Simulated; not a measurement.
Predict the output of the script below (Python API).

Contents of `ytl.cif`:
```cif
data_YTl
_cell_length_a 3.751000
_cell_length_b 3.751000
_cell_length_c 3.751000
_cell_angle_alpha 90.00000
_cell_angle_beta 90.00000
_cell_angle_gamma 90.00000
_symmetry_space_group_name_H-M 'P 1'
_symmetry_Int_Tables_number 1
loop_
_symmetry_equiv_pos_as_xyz
'x, y, z'
loop_
_atom_site_label
_atom_site_type_symbol
_atom_site_fract_x
_atom_site_fract_y
_atom_site_fract_z
Y1 Y    0.500000    0.500000    0.500000
Tl2 Tl    0.000000    0.000000    0.000000
```

The script, `ytl_slab.py`:
```python
# -*- coding: utf-8 -*-
"""A surface of YTl: energy and work function."""

import dft as az
from ase.build import surface
from ase.io import read
import numpy as np

SMEARING = "Marzari-Vanderbilt"
WIDTH_EV = 0.2
FUNCTIONAL = "pbesol"
N_EMPTY = 6
CUTOFF_EV = 260

atoms = read("ytl.cif")
# the plane is named in the basis of this cell
slab = surface(atoms, (0, 0, 1), 3, vacuum=7.0)
slab.pbc = (True, True, False)

print(slab.get_chemical_formula(), "area {:.3f} A^2, cell height {:.2f} A".format(np.linalg.norm(np.cross(slab.cell[0], slab.cell[1])), slab.cell[2, 2]))


def prepared(structure):
    return (
        az.Crystal.from_ase(structure).calculation()
        .occupations(SMEARING, width=WIDTH_EV)
        .functional(FUNCTIONAL)
        .accuracy("medium")
        .scf(extra_bands=N_EMPTY)
        .basis(CUTOFF_EV)
    )


base = (
    prepared(slab)
    .kpoints(5, 5, 1)
    .relax(force_tolerance=0.03, max_steps=30)
)
out = base.run(threads=1)
rep = out.report

print(f"slab free energy {rep['free_energy_ev']:.4f} eV, Fermi level {rep['fermi_energy_ev']:.3f} eV")
print("vacuum reading:", {k: round(v, 3) for k, v in rep.get("vacuum", {}).items() if isinstance(v, float)})

print("atom   z before  z after (A)")
for atom, site in zip(slab, out.lattice.sites):
    print(f"{atom.symbol:3s} {atom.z:9.3f} {site.position_ang[2]:9.3f}")
```

```console
$ python ytl_slab.py
Tl3Y3 area 14.070 A^2, cell height 23.38 A
DeckWarning: crystal.periodic: the lattice vector that does not repeat stood 0.000° off the slab's normal, 23.378 Å along it as the deck builds it. The run solves the slab on a vector along the normal, 42.555 Å long, with every atom where it was (on the [...]
DeckWarning: basis.ecutwfc = 260 eV is below the records' recommended 420 eV, and the density's cutoff is lower with it unless basis.ecutrho_ratio is high enough to keep the records' density cutoff: compare with a run at a higher cutoff
slab free energy -45271.4499 eV, Fermi level -3.744 eV
vacuum reading: {'free_states_from_ev': -0.399, 'bound_up_to_ev': -0.767}
atom   z before  z after (A)
Y       8.876     8.912
Tl      7.000     7.149
Y      12.627    12.594
Tl     10.751    10.748
Y      16.378    16.194
Tl     14.502    14.536
```
(Warnings from the package without file and line, shortened.)

The settings weren't tested for convergence. The cutoff lies under the one recommended for these potentials. Spin is left out of this run. An absolute Fermi energy rests on an arbitrary zero of the periodic potential and has no direct meaning. Spin-orbit coupling, which matters for elements this heavy, is left out. The starting cell is as deposited in a crystallographic database; the results hold for this polymorph, which needn't be the stable one. The slab is thin and cut from the structure as given; a cut can leave two unlike or polar faces, and the surface energy is then their mean. Miller indices refer to the vectors of the cell as typed, and the lattice isn't relaxed for this functional, so relaxation and surface energy can hold strain. Finished in 22 s on 1 thread of Arm Neoverse V1 (shared host), peak memory 0.55 GiB.
